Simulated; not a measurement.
# F started in the widest void in zincblende ZnO, 65 atoms, charge −1

Wanted: path and barrier of the jump (PBEsol and HSE06).

All numbers are computed with an electronic-structure code (PAW, plane waves).

### 1 Starting point

65 atoms (32 Zn, 32 O, 1 F); a = 9.097 Å, b = 9.097 Å, c = 9.097 Å, α = 90.00°, β = 90.00°, γ = 90.00°. All atoms were shaken off their sites by about 0.02 Å along each axis. Defect site 1: (0.500, 0.500, 0.750).

Steps to follow: (2) PBEsol relaxation at the single k point (¼, ¼, ¼), on 1 × NVIDIA GB200 with 8 threads of Arm Neoverse-V2; (3) HSE06 single point at the single k point (¼, ¼, ¼), on 1 × NVIDIA GB200 with 8 threads of Arm Neoverse-V2; (4) PBEsol band at the single k point (¼, ¼, ¼), on 1 × NVIDIA GB200 with 8 threads of Arm Neoverse-V2; (5) HSE06 single point at the single k point (¼, ¼, ¼), on 1 × NVIDIA GB200 with 8 threads of Arm Neoverse-V2.

### 2 Relaxation of the positions (PBEsol)

The input, in.yaml:

```yaml
crystal:
  lattice:
    - [9.097311, 0.000000, 0.000000]
    - [0.000000, 9.097311, 0.000000]
    - [0.000000, 0.000000, 9.097311]
  atoms:
    - { symbol: Zn, position: [0.000810, 0.002224, 0.000465] }
    - { symbol: Zn, position: [0.002521, 0.997946, 0.500004] }
    - { symbol: Zn, position: [0.996405, 0.504155, 0.996325] }
    - { symbol: Zn, position: [0.001234, 0.503768, 0.500497] }
    - { symbol: Zn, position: [0.498916, 0.000331, 0.998474] }
    - { symbol: Zn, position: [0.497586, 0.997282, 0.494555] }
    - { symbol: Zn, position: [0.496839, 0.502477, 0.001903] }
    - { symbol: Zn, position: [0.499357, 0.502717, 0.499775] }
    - { symbol: Zn, position: [0.250307, 0.249284, 0.004328] }
    - { symbol: Zn, position: [0.250876, 0.248237, 0.494297] }
    - { symbol: Zn, position: [0.250534, 0.749878, 0.999947] }
    - { symbol: Zn, position: [0.253299, 0.751303, 0.498082] }
    - { symbol: Zn, position: [0.749773, 0.248884, 0.000639] }
    - { symbol: Zn, position: [0.746113, 0.253003, 0.496663] }
    - { symbol: Zn, position: [0.751966, 0.748500, 0.999895] }
    - { symbol: Zn, position: [0.754307, 0.750151, 0.499487] }
    - { symbol: Zn, position: [0.246220, 0.999554, 0.251284] }
    - { symbol: Zn, position: [0.249745, 0.997530, 0.752263] }
    - { symbol: Zn, position: [0.248329, 0.500037, 0.247868] }
    - { symbol: Zn, position: [0.254276, 0.503294, 0.749402] }
    - { symbol: Zn, position: [0.748381, 0.000883, 0.249397] }
    - { symbol: Zn, position: [0.752945, 0.002847, 0.749391] }
    - { symbol: Zn, position: [0.752808, 0.497892, 0.250462] }
    - { symbol: Zn, position: [0.753539, 0.498956, 0.750059] }
    - { symbol: Zn, position: [0.000488, 0.250742, 0.254552] }
    - { symbol: Zn, position: [0.001382, 0.246860, 0.749981] }
    - { symbol: Zn, position: [0.999887, 0.747248, 0.250814] }
    - { symbol: Zn, position: [0.001514, 0.749629, 0.748929] }
    - { symbol: Zn, position: [0.497338, 0.244804, 0.246848] }
    - { symbol: Zn, position: [0.500785, 0.250391, 0.749601] }
    - { symbol: Zn, position: [0.501893, 0.753670, 0.252496] }
    - { symbol: Zn, position: [0.502105, 0.747106, 0.745491] }
    - { symbol: O, position: [0.126059, 0.120388, 0.127517] }
    - { symbol: O, position: [0.123835, 0.123079, 0.623685] }
    - { symbol: O, position: [0.122005, 0.627298, 0.121912] }
    - { symbol: O, position: [0.122853, 0.624058, 0.623796] }
    - { symbol: O, position: [0.622977, 0.122573, 0.126800] }
    - { symbol: O, position: [0.622188, 0.122414, 0.621544] }
    - { symbol: O, position: [0.625588, 0.630028, 0.126224] }
    - { symbol: O, position: [0.618885, 0.626445, 0.622432] }
    - { symbol: O, position: [0.373967, 0.378542, 0.123288] }
    - { symbol: O, position: [0.378799, 0.375854, 0.623714] }
    - { symbol: O, position: [0.375346, 0.878852, 0.124291] }
    - { symbol: O, position: [0.378224, 0.872577, 0.622056] }
    - { symbol: O, position: [0.870877, 0.374016, 0.127006] }
    - { symbol: O, position: [0.876430, 0.375063, 0.622317] }
    - { symbol: O, position: [0.873333, 0.873434, 0.124750] }
    - { symbol: O, position: [0.872688, 0.875651, 0.629127] }
    - { symbol: O, position: [0.372447, 0.127171, 0.376748] }
    - { symbol: O, position: [0.379184, 0.124802, 0.878152] }
    - { symbol: O, position: [0.373700, 0.625971, 0.374754] }
    - { symbol: O, position: [0.376936, 0.620395, 0.878923] }
    - { symbol: O, position: [0.873025, 0.124097, 0.372522] }
    - { symbol: O, position: [0.875086, 0.126171, 0.873703] }
    - { symbol: O, position: [0.877349, 0.624341, 0.376358] }
    - { symbol: O, position: [0.879278, 0.627969, 0.872571] }
    - { symbol: O, position: [0.123921, 0.376409, 0.374703] }
    - { symbol: O, position: [0.122794, 0.377895, 0.875296] }
    - { symbol: O, position: [0.123038, 0.874557, 0.377432] }
    - { symbol: O, position: [0.124129, 0.875144, 0.872278] }
    - { symbol: O, position: [0.627523, 0.376769, 0.374881] }
    - { symbol: O, position: [0.621675, 0.371296, 0.871974] }
    - { symbol: O, position: [0.627607, 0.875805, 0.374471] }
    - { symbol: O, position: [0.626097, 0.879218, 0.871809] }
    - { symbol: F, position: [0.501842, 0.500964, 0.751823] }
  symmetry: { detect: false }
kpoints:
  mp_grid: { grid: [1, 1, 1], shift: [0.25, 0.25, 0.25] }
hamiltonian:
  xc: pbesol
total_charge: -1
scf:
  occupations: { method: fermi_dirac, width: 0.01 }
relax:
  f_tol: 0.03
  max_steps: 80
  escape_saddle: false
  adjacent_minimum: "off"
output:
  forces: true
  eigenvalues: true
  populations: true
  charged_corrections: { epsilon: 8.5 }
```

Started as:

```
$ dft run in.yaml --threads 8 --pin off --max-ram 118750MiB --runs-dir r --events-out ev --progress --plain --backend cuda --devices 0, --max-vram 170GiB
```

From the report of the run (the log itself wasn't saved):

```
                           item             value
                    plane waves             14771
                       k points                 1
                          bands               357
                      electrons               584
SCF iterations of the last step                 4
               free energy (eV)      -123736.6504
        E at zero smearing (eV)      -123736.6504
              Fermi energy (eV)             8.219
           largest force (eV/Å)  0.036 on atom 42
             monopole term (eV)             0.264
```

Run time: 4.9 s. Hardware: 1 × NVIDIA GB200 with 8 threads of Arm Neoverse-V2, shared host; peak host memory 1.8 GiB.

Recorded steps of the relaxation:

```csv
accepted step,energy change (eV),largest force component (eV/Å),SCF cycles
1,0.000,4.014,8
2,-2.799,1.758,7
3,-3.453,0.424,7
4,-3.510,0.022,6
5,-3.510,0.022,4
```

Largest shifts, less the median shift:

```csv
atom,shift (Å),dx,dy,dz
O52,0.297,-0.187,0.200,0.115
O40,0.296,0.208,0.145,-0.153
O62,0.287,0.178,-0.134,0.181
O42,0.267,-0.179,-0.147,-0.133
Zn11,0.184,-0.112,0.106,0.099
Zn13,0.167,0.102,-0.094,0.093
Zn16,0.162,0.063,0.104,-0.107
Zn10,0.125,-0.096,-0.070,-0.039
```

Distances from the placed atom F65:

```
atom  before (Å)  after (Å)  own shift (Å)
Zn24       2.290      2.177          0.110
Zn32       2.240      2.181          0.059
 Zn7       2.276      2.186          0.099
 Zn8       2.293      2.225          0.067
Zn20       2.252      2.226          0.038
Zn30       2.280      2.227          0.065
 O40       1.955      2.236          0.298
 O62       1.943      2.237          0.290
```

At the single k point (¼, ¼, ¼) the filled levels end at 7.325 eV and the empty ones begin at 9.108 eV, a spacing of 1.78 eV.

### 3 Single point with HSE06

The input, in.yaml:

```yaml
crystal:
  lattice:
    - [9.097311, 0.000000, 0.000000]
    - [0.000000, 9.097311, 0.000000]
    - [0.000000, 0.000000, 9.097311]
  atoms:
    - { symbol: Zn, position: [0.000018, 0.000325, 0.000514] }
    - { symbol: Zn, position: [0.000526, 0.000749, 0.499061] }
    - { symbol: Zn, position: [0.999710, 0.500103, 0.998190] }
    - { symbol: Zn, position: [0.999860, 0.500015, 0.501149] }
    - { symbol: Zn, position: [0.500050, 0.999816, 0.998146] }
    - { symbol: Zn, position: [0.499990, 0.999914, 0.500859] }
    - { symbol: Zn, position: [0.499684, 0.500288, 0.991641] }
    - { symbol: Zn, position: [0.500613, 0.500659, 0.506786] }
    - { symbol: Zn, position: [0.250699, 0.250992, 0.998498] }
    - { symbol: Zn, position: [0.240655, 0.240587, 0.490072] }
    - { symbol: Zn, position: [0.238557, 0.761570, 0.010922] }
    - { symbol: Zn, position: [0.250691, 0.749052, 0.500282] }
    - { symbol: Zn, position: [0.761410, 0.238597, 0.010919] }
    - { symbol: Zn, position: [0.748871, 0.250834, 0.500484] }
    - { symbol: Zn, position: [0.749071, 0.749263, 0.998730] }
    - { symbol: Zn, position: [0.761670, 0.761573, 0.487874] }
    - { symbol: Zn, position: [0.249549, 0.000705, 0.250069] }
    - { symbol: Zn, position: [0.251301, 0.999721, 0.749591] }
    - { symbol: Zn, position: [0.251231, 0.500177, 0.249354] }
    - { symbol: Zn, position: [0.257571, 0.500911, 0.750245] }
    - { symbol: Zn, position: [0.750901, 0.000347, 0.249694] }
    - { symbol: Zn, position: [0.748814, 0.999980, 0.749503] }
    - { symbol: Zn, position: [0.748670, 0.500144, 0.249443] }
    - { symbol: Zn, position: [0.741487, 0.499911, 0.749624] }
    - { symbol: Zn, position: [0.000569, 0.249869, 0.250114] }
    - { symbol: Zn, position: [0.999914, 0.251477, 0.749379] }
    - { symbol: Zn, position: [0.000183, 0.750920, 0.249688] }
    - { symbol: Zn, position: [0.999736, 0.748808, 0.749740] }
    - { symbol: Zn, position: [0.500069, 0.251356, 0.249140] }
    - { symbol: Zn, position: [0.500413, 0.257487, 0.750357] }
    - { symbol: Zn, position: [0.500022, 0.749013, 0.249398] }
    - { symbol: Zn, position: [0.500242, 0.742074, 0.749082] }
    - { symbol: O, position: [0.125236, 0.125508, 0.124427] }
    - { symbol: O, position: [0.122184, 0.122092, 0.625727] }
    - { symbol: O, position: [0.121100, 0.623595, 0.127958] }
    - { symbol: O, position: [0.125670, 0.624566, 0.625157] }
    - { symbol: O, position: [0.623583, 0.121007, 0.127945] }
    - { symbol: O, position: [0.624255, 0.125760, 0.625160] }
    - { symbol: O, position: [0.624097, 0.624169, 0.123208] }
    - { symbol: O, position: [0.642123, 0.642333, 0.605690] }
    - { symbol: O, position: [0.375440, 0.375582, 0.123293] }
    - { symbol: O, position: [0.359533, 0.359691, 0.609188] }
    - { symbol: O, position: [0.375945, 0.878887, 0.128237] }
    - { symbol: O, position: [0.375467, 0.873726, 0.625014] }
    - { symbol: O, position: [0.878688, 0.376082, 0.128211] }
    - { symbol: O, position: [0.873452, 0.375741, 0.625266] }
    - { symbol: O, position: [0.874546, 0.874615, 0.124168] }
    - { symbol: O, position: [0.878887, 0.878822, 0.625470] }
    - { symbol: O, position: [0.376295, 0.122116, 0.371483] }
    - { symbol: O, position: [0.375299, 0.125624, 0.873977] }
    - { symbol: O, position: [0.375472, 0.624520, 0.375108] }
    - { symbol: O, position: [0.356740, 0.642353, 0.891628] }
    - { symbol: O, position: [0.874831, 0.125572, 0.374881] }
    - { symbol: O, position: [0.878597, 0.121261, 0.872975] }
    - { symbol: O, position: [0.878745, 0.623493, 0.370640] }
    - { symbol: O, position: [0.873304, 0.624086, 0.873544] }
    - { symbol: O, position: [0.122094, 0.376409, 0.371780] }
    - { symbol: O, position: [0.125630, 0.375634, 0.873819] }
    - { symbol: O, position: [0.125287, 0.874960, 0.374759] }
    - { symbol: O, position: [0.120967, 0.878641, 0.873263] }
    - { symbol: O, position: [0.624332, 0.375457, 0.375122] }
    - { symbol: O, position: [0.641641, 0.356609, 0.891979] }
    - { symbol: O, position: [0.623629, 0.878807, 0.370621] }
    - { symbol: O, position: [0.624126, 0.873555, 0.873435] }
    - { symbol: F, position: [0.502225, 0.502320, 0.751349] }
  symmetry: { detect: false }
kpoints:
  mp_grid: { grid: [1, 1, 1], shift: [0.25, 0.25, 0.25] }
hamiltonian:
  xc: hse06
total_charge: -1
scf:
  occupations: { method: fermi_dirac, width: 0.01 }
output:
  forces: true
  eigenvalues: true
  populations: true
  charged_corrections: { epsilon: 8.5 }
  eigenstates: { kpoints: [[0.25, 0.25, 0.25]], e_range: [-6.0, 6.0], localisation: true }
```

Started as:

```
$ dft run in.yaml --threads 8 --pin off --max-ram 118750MiB --runs-dir r --events-out ev --progress --plain --backend cuda --devices 0, --max-vram 170GiB
```

Only the run's report was kept, not its log:

```csv
item,value
plane waves,14771
k points,1
bands,357
electrons,584
SCF iterations,19
outer exchange loops,2
free energy (eV),-125170.1858
E at zero smearing (eV),-125170.1858
Fermi energy (eV),7.946
largest force (eV/Å),0.129 on atom 13
monopole term (eV),0.264
```

Wall time 16 s (1 × NVIDIA GB200 with 8 threads of Arm Neoverse-V2, shared host); peak host memory 3.1 GiB.

At the single k point (¼, ¼, ¼) the filled levels end at 6.197 eV and the empty ones begin at 9.689 eV, a spacing of 3.49 eV.

The states next to the gap (eigenstates.tsv), from the top filled level:

| level (eV) | spin | filling | atoms sharing it | main element | its share | largest atom |
| --- | --- | --- | --- | --- | --- | --- |
| -0.39 | both | 2.00 | 30.9 | O | 0.75 | – |
| -0.39 | both | 2.00 | 30.8 | O | 0.75 | – |
| -0.25 | both | 2.00 | 8.4 | O | 0.65 | O42 (0.29) |
| -0.18 | both | 2.00 | 33.7 | O | 0.72 | – |
| -0.18 | both | 2.00 | 33.4 | O | 0.72 | – |
| 0.00 | both | 2.00 | 17.4 | O | 0.70 | O52 (0.15) |
| 0.00 | both | 2.00 | 16.9 | O | 0.70 | O40 (0.19) |
| 3.49 | both | 0.00 | 64.1 | O | 0.50 | – |

On these atoms HSE06 leaves forces up to 0.13 eV/Å (on Zn13), as they were relaxed at another level of theory (and may have been on other k points).

### 4 Elastic band between the two sites

Changes to in.yaml since step 3:

```diff
@@ -75,3 +75,3 @@
 hamiltonian:
-  xc: hse06
+  xc: pbesol
 total_charge: -1
@@ -79,7 +79,72 @@
   occupations: { method: fermi_dirac, width: 0.01 }
-output:
-  forces: true
-  eigenvalues: true
-  populations: true
-  charged_corrections: { epsilon: 8.5 }
-  eigenstates: { kpoints: [[0.25, 0.25, 0.25]], e_range: [-6.0, 6.0], localisation: true }
+neb:
+  images: 5
+  f_tol: 0.06
+  max_iterations: 90
+  relax_end_points: true
+  final_atoms:
+    - { symbol: Zn, position: [0.000018, 0.000325, 0.000514] }
+    - { symbol: Zn, position: [0.000526, 0.000749, 0.499061] }
+    - { symbol: Zn, position: [0.999710, 0.500103, 0.998190] }
+    - { symbol: Zn, position: [0.999860, 0.500015, 0.501149] }
+    - { symbol: Zn, position: [0.500050, 0.999816, 0.998146] }
+    - { symbol: Zn, position: [0.499990, 0.999914, 0.500859] }
+    - { symbol: Zn, position: [0.499684, 0.500288, 0.991641] }
+    - { symbol: Zn, position: [0.500613, 0.500659, 0.506786] }
+    - { symbol: Zn, position: [0.250699, 0.250992, 0.998498] }
+    - { symbol: Zn, position: [0.240655, 0.240587, 0.490072] }
+    - { symbol: Zn, position: [0.238557, 0.761570, 0.010922] }
+    - { symbol: Zn, position: [0.250691, 0.749052, 0.500282] }
+    - { symbol: Zn, position: [0.761410, 0.238597, 0.010919] }
+    - { symbol: Zn, position: [0.748871, 0.250834, 0.500484] }
+    - { symbol: Zn, position: [0.749071, 0.749263, 0.998730] }
+    - { symbol: Zn, position: [0.761670, 0.761573, 0.487874] }
+    - { symbol: Zn, position: [0.249549, 0.000705, 0.250069] }
+    - { symbol: Zn, position: [0.251301, 0.999721, 0.749591] }
+    - { symbol: Zn, position: [0.251231, 0.500177, 0.249354] }
+    - { symbol: Zn, position: [0.257571, 0.500911, 0.750245] }
+    - { symbol: Zn, position: [0.750901, 0.000347, 0.249694] }
+    - { symbol: Zn, position: [0.748814, 0.999980, 0.749503] }
+    - { symbol: Zn, position: [0.748670, 0.500144, 0.249443] }
+    - { symbol: Zn, position: [0.741487, 0.499911, 0.749624] }
+    - { symbol: Zn, position: [0.000569, 0.249869, 0.250114] }
+    - { symbol: Zn, position: [0.999914, 0.251477, 0.749379] }
+    - { symbol: Zn, position: [0.000183, 0.750920, 0.249688] }
+    - { symbol: Zn, position: [0.999736, 0.748808, 0.749740] }
+    - { symbol: Zn, position: [0.500069, 0.251356, 0.249140] }
+    - { symbol: Zn, position: [0.500413, 0.257487, 0.750357] }
+    - { symbol: Zn, position: [0.500022, 0.749013, 0.249398] }
+    - { symbol: Zn, position: [0.500242, 0.742074, 0.749082] }
+    - { symbol: O, position: [0.125236, 0.125508, 0.124427] }
+    - { symbol: O, position: [0.122184, 0.122092, 0.625727] }
+    - { symbol: O, position: [0.121100, 0.623595, 0.127958] }
+    - { symbol: O, position: [0.125670, 0.624566, 0.625157] }
+    - { symbol: O, position: [0.623583, 0.121007, 0.127945] }
+    - { symbol: O, position: [0.624255, 0.125760, 0.625160] }
+    - { symbol: O, position: [0.624097, 0.624169, 0.123208] }
+    - { symbol: O, position: [0.642123, 0.642333, 0.605690] }
+    - { symbol: O, position: [0.375440, 0.375582, 0.123293] }
+    - { symbol: O, position: [0.359533, 0.359691, 0.609188] }
+    - { symbol: O, position: [0.375945, 0.878887, 0.128237] }
+    - { symbol: O, position: [0.375467, 0.873726, 0.625014] }
+    - { symbol: O, position: [0.878688, 0.376082, 0.128211] }
+    - { symbol: O, position: [0.873452, 0.375741, 0.625266] }
+    - { symbol: O, position: [0.874546, 0.874615, 0.124168] }
+    - { symbol: O, position: [0.878887, 0.878822, 0.625470] }
+    - { symbol: O, position: [0.376295, 0.122116, 0.371483] }
+    - { symbol: O, position: [0.375299, 0.125624, 0.873977] }
+    - { symbol: O, position: [0.375472, 0.624520, 0.375108] }
+    - { symbol: O, position: [0.356740, 0.642353, 0.891628] }
+    - { symbol: O, position: [0.874831, 0.125572, 0.374881] }
+    - { symbol: O, position: [0.878597, 0.121261, 0.872975] }
+    - { symbol: O, position: [0.878745, 0.623493, 0.370640] }
+    - { symbol: O, position: [0.873304, 0.624086, 0.873544] }
+    - { symbol: O, position: [0.122094, 0.376409, 0.371780] }
+    - { symbol: O, position: [0.125630, 0.375634, 0.873819] }
+    - { symbol: O, position: [0.125287, 0.874960, 0.374759] }
+    - { symbol: O, position: [0.120967, 0.878641, 0.873263] }
+    - { symbol: O, position: [0.624332, 0.375457, 0.375122] }
+    - { symbol: O, position: [0.641641, 0.356609, 0.891979] }
+    - { symbol: O, position: [0.623629, 0.878807, 0.370621] }
+    - { symbol: O, position: [0.624126, 0.873555, 0.873435] }
+    - { symbol: F, position: [0.627225, 0.627320, 0.876349] }
```

Started as:

```
$ dft run in.yaml --threads 8 --pin off --max-ram 118750MiB --runs-dir r --events-out ev --progress --plain --backend cuda --devices 0, --max-vram 170GiB
```

From the report of the run (the log itself wasn't saved):

```
                           item             value
                    plane waves             14771
                       k points                 1
                          bands               357
                      electrons               584
SCF iterations of the last step                 8
               free energy (eV)      -123736.6132
        E at zero smearing (eV)      -123736.6132
              Fermi energy (eV)             8.314
           largest force (eV/Å)  0.032 on atom 52
```

Run time: 20 s. Hardware: 1 × NVIDIA GB200 with 8 threads of Arm Neoverse-V2, shared host; peak host memory 2.4 GiB.

Images of the final band:

| image | path (Å) | energy (eV) | F65: x | y | z (Å) |
| --- | --- | --- | --- | --- | --- |
| 0 | 0.00 | 0.000 | 4.570 | 4.570 | 6.836 |
| 1 | 0.38 | 0.020 | 4.707 | 4.707 | 6.976 |
| 2 | 0.75 | 0.038 | 4.882 | 4.883 | 7.151 |
| 3 | 1.18 | -0.081 | 5.115 | 5.116 | 7.384 |
| 4 | 1.61 | -0.487 | 5.348 | 5.349 | 7.618 |
| 5 | 2.03 | -0.956 | 5.557 | 5.558 | 7.827 |
| 6 | 2.46 | -1.107 | 5.686 | 5.687 | 7.956 |

At the highest image the nearest atoms to F65 are Zn24 at 1.98 Å, Zn32 at 1.98 Å, Zn7 at 1.98 Å, O40 at 2.22 Å, O62 at 2.22 Å.

The barrier read from these images is 0.04 eV, at the single k point (¼, ¼, ¼) in a cell of 65 atoms.

(Part 1 of 2 ends here.)
